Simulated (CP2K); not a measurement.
**CH4FOSi− (SMILES CO[SiH-]F): GFN0-xTB**

What is the vertical singlet–triplet gap of CH4FOSi− at GFN0-xTB? 

The results are computed with CP2K 2026.2.

1 further run of the same task is left out (set aside as unsound or not needed).

**1. Starting point**

CH4FOSi− has 8 atoms, charge -1, and is taken as a singlet. As SMILES, `CO[SiH-]F`. Geometry: relaxed at GFN2-xTB. This is one conformer, not always the lowest.

Bond lengths: C1–O2 1.343 Å, O2–Si3 1.744 Å, Si3–F4 1.694 Å, C1–H5 1.102 Å, C1–H6 1.108 Å, C1–H7 1.110 Å, Si3–H8 1.531 Å. Angles: C1–O2–Si3 113.6°, O2–Si3–F4 95.0°, O2–C1–H5 110.4°, O2–C1–H6 112.8°, O2–C1–H7 112.1°, O2–Si3–H8 98.4°, F4–Si3–H8 95.3°, H5–C1–H6 107.5°, H5–C1–H7 107.8°, H6–C1–H7 105.9°.

**2. Energy and forces at GFN0-xTB**

calc.inp

```
&GLOBAL
 PROJECT_NAME calc
 RUN_TYPE ENERGY_FORCE
 PRINT_LEVEL MEDIUM
&END GLOBAL

&FORCE_EVAL
 METHOD QUICKSTEP
 &DFT
  CHARGE -1
  &QS
   METHOD XTB
   EPS_DEFAULT 1.0E-10
   &XTB
    GFN_TYPE 0
    CHECK_ATOMIC_CHARGES F
   &END XTB
  &END QS
  &POISSON
   PERIODIC NONE
   POISSON_SOLVER ANALYTIC
  &END POISSON
  &SCF
   SCF_GUESS ATOMIC
   EPS_SCF 1.0E-06
   MAX_SCF 150
   ADDED_MOS 2
   &DIAGONALIZATION
    ALGORITHM STANDARD
   &END DIAGONALIZATION
   &MIXING
    METHOD DIRECT_P_MIXING
    ALPHA 0.4
   &END MIXING
  &END SCF
  &PRINT
   &MOMENTS
    PERIODIC F
    REFERENCE COM
    MAX_MOMENT 1
   &END MOMENTS
   &MO ON
    ENERGIES T
    OCCUPATION_NUMBERS T
    NDIGITS 6
    &EACH
     QS_SCF 0
    &END EACH
    ADD_LAST NUMERIC
   &END MO
   &HIRSHFELD OFF
   &END HIRSHFELD
  &END PRINT
 &END DFT
 &SUBSYS
  &CELL
   ABC 11 12 10.1
   PERIODIC NONE
  &END CELL
  &COORD
   C      4.963385     7.073710     5.271125
   O      5.468575     6.135420     4.453905
   Si     5.801585     4.621030     5.251745
   F      6.747675     3.997140     3.992465
   H      4.763345     8.002860     4.713105
   H      5.645305     7.327160     6.107285
   H      4.012875     6.748990     5.742565
   H      6.987125     5.075620     6.107535
  &END COORD
 &END SUBSYS
 &PRINT
  &FORCES ON
  &END FORCES
 &END PRINT
&END FORCE_EVAL
```

Launch:

```bash
$ OMP_NUM_THREADS=1 cp2k.psmp -i calc.inp -o calc.out
```

Standard output:

```text
CP2K| version string:                                       CP2K version 2026.2
[...]
 GLOBAL| Method name                                                        CP2K
[...]
 GLOBAL| Run type                                                   ENERGY_FORCE
[...]
                             - Atoms:                                          8
[...]
                             - Spherical basis functions:                     29
[...]
 Number of electrons:                                                         26
[...]
 TB_DIPOLE| Moment [Debye]         -3.07681085       1.68401293       0.90410065
 TB_DIPOLE| Derivative [a.u.]       0.00000000       0.00000000       0.00000000
[...]
 ENERGY| Total FORCE_EVAL ( QS ) energy [hartree]            -14.641583310935278
 FORCES| Atomic forces [hartree/bohr]
 FORCES|   Atom     x               y               z               |f|
 FORCES|      1 -1.93519462E-02  3.30279842E-02  3.31035754E-02   5.06082233E-02
 FORCES|      2  2.60978377E-02 -5.81562595E-02 -2.76238058E-02   6.94717374E-02
 FORCES|      3  1.65161491E-02  1.98409819E-02 -3.44688154E-03   2.60447449E-02
 FORCES|      4 -3.43637220E-03  1.49436546E-03  4.26467365E-03   5.67707877E-03
 FORCES|      5 -1.54175431E-03  3.00364668E-03  6.28510802E-04   3.43422853E-03
 FORCES|      6 -2.27815148E-03  4.77791874E-03  1.84755839E-03   5.60642075E-03
 FORCES|      7 -2.23154715E-03  4.26647820E-03  1.68610160E-03   5.10152698E-03
 FORCES|      8 -1.37742155E-02 -8.25511564E-03 -1.04597325E-02   1.91646015E-02
 FORCES| Sum    -2.58473798E-16 -6.24500451E-17 -7.45931095E-17
 FORCES| Total atomic force                                       2.76175387E-16
[...]
```

It took 0.99 s on 1 thread of Intel Xeon 6975P-C (Granite Rapids), shared host; peak memory 0.18 GiB.

**3. The triplet**

calc.inp

```
&GLOBAL
    PROJECT_NAME calc
    RUN_TYPE ENERGY_FORCE
    PRINT_LEVEL MEDIUM
&END

&FORCE_EVAL
    METHOD QS
    &DFT
        CHARGE -1
        MULTIPLICITY 3
        UKS T
        &QS
            METHOD XTB
            EPS_DEFAULT 1.0E-10
            &XTB
                GFN_TYPE 0
                CHECK_ATOMIC_CHARGES F
            &END
        &END
        &POISSON
            PERIODIC NONE
            POISSON_SOLVER ANALYTIC
        &END
        &SCF
            SCF_GUESS ATOMIC
            EPS_SCF 1.0E-06
            MAX_SCF 150
            ADDED_MOS 8
            &DIAGONALIZATION
                ALGORITHM STANDARD
            &END
            &MIXING
                METHOD DIRECT_P_MIXING
                ALPHA 0.4
            &END
        &END
        &PRINT
            &MOMENTS
                PERIODIC F
                REFERENCE COM
                MAX_MOMENT 1
            &END
            &MO ON
                ENERGIES T
                OCCUPATION_NUMBERS T
                NDIGITS 6
                &EACH
                    QS_SCF 0
                &END
                ADD_LAST NUMERIC
            &END
            &HIRSHFELD OFF
            &END
        &END
    &END
    &SUBSYS
        &CELL
            ABC [angstrom] 11 12 10.1
            PERIODIC NONE
        &END
        &COORD
            C      4.963385     7.073710     5.271125
            O      5.468575     6.135420     4.453905
            Si     5.801585     4.621030     5.251745
            F      6.747675     3.997140     3.992465
            H      4.763345     8.002860     4.713105
            H      5.645305     7.327160     6.107285
            H      4.012875     6.748990     5.742565
            H      6.987125     5.075620     6.107535
        &END
    &END
    &PRINT
        &FORCES ON
        &END
    &END
&END
```

Launch:

```bash
$ OMP_NUM_THREADS=1 cp2k.psmp -i calc.inp -o calc.out
```

Standard output:

```text
CP2K| version string:                                       CP2K version 2026.2
[...]
 GLOBAL| Method name                                                        CP2K
[...]
 GLOBAL| Run type                                                   ENERGY_FORCE
[...]
                             - Atoms:                                          8
[...]
                             - Spherical basis functions:                     29
[...]
 Number of electrons:                                                         14
[...]
 TB_DIPOLE| Moment [Debye]         -2.96208220       2.04245712       1.05260311
 TB_DIPOLE| Derivative [a.u.]       0.00000000       0.00000000       0.00000000
[...]
 ENERGY| Total FORCE_EVAL ( QS ) energy [hartree]            -14.548329243679502
 FORCES| Atomic forces [hartree/bohr]
 FORCES|   Atom     x               y               z               |f|
 FORCES|      1 -2.06940941E-02  3.53836187E-02  3.32405228E-02   5.27747890E-02
 FORCES|      2  2.03197646E-02 -6.04845526E-02 -2.40687162E-02   6.81951394E-02
 FORCES|      3 -3.44009870E-02  3.56114845E-02  1.61116871E-02   5.20691098E-02
 FORCES|      4  3.07171188E-02 -1.67951622E-02 -2.57068009E-02   4.34333798E-02
 FORCES|      5 -1.58319118E-03  4.18673008E-03  3.75457957E-04   4.49178937E-03
 FORCES|      6 -2.22539134E-03  4.49574746E-03  1.78526874E-03   5.32459353E-03
 FORCES|      7 -1.28257664E-03  5.31087754E-03  7.55997559E-04   5.51561016E-03
 FORCES|      8  9.14935676E-03 -7.70874352E-03 -2.49341692E-03   1.22209895E-02
 FORCES| Sum    -2.41126563E-16  1.63064007E-16  6.72205347E-17
 FORCES| Total atomic force                                       2.98748205E-16
[...]
```

It took 1 s on 1 thread of Intel Xeon 6975P-C (Granite Rapids), shared host; peak memory 0.19 GiB.

**4. Results**

Level: GFN0-xTB.

```
                                        quantity         value
                           singlet: total energy  -14.64158 Eh
                            singlet: HOMO energy      -9.17 eV
                            singlet: LUMO energy      -6.63 eV
                          singlet: HOMO–LUMO gap       2.54 eV
                      singlet: dispersion energy  -6.69 kJ/mol
               singlet: largest force on an atom    3.572 eV/Å
                           triplet: total energy  -14.54833 Eh
     triplet: HOMO energy (highest over α and β)      -6.63 eV
                      triplet: dispersion energy  -6.69 kJ/mol
               triplet: largest force on an atom    3.507 eV/Å
vertical energy of the triplet above the singlet      2.538 eV
```

The method runs without spin polarisation, so open shells lack the exchange term that lowers high spin: such gaps come out too high and can have the wrong sign. The largest force (singlet) is 3.57 eV/Å: the shape isn't a stationary point for this species at this level. At this shape the triplet lies 2.54 eV (59 kcal/mol) above the singlet.
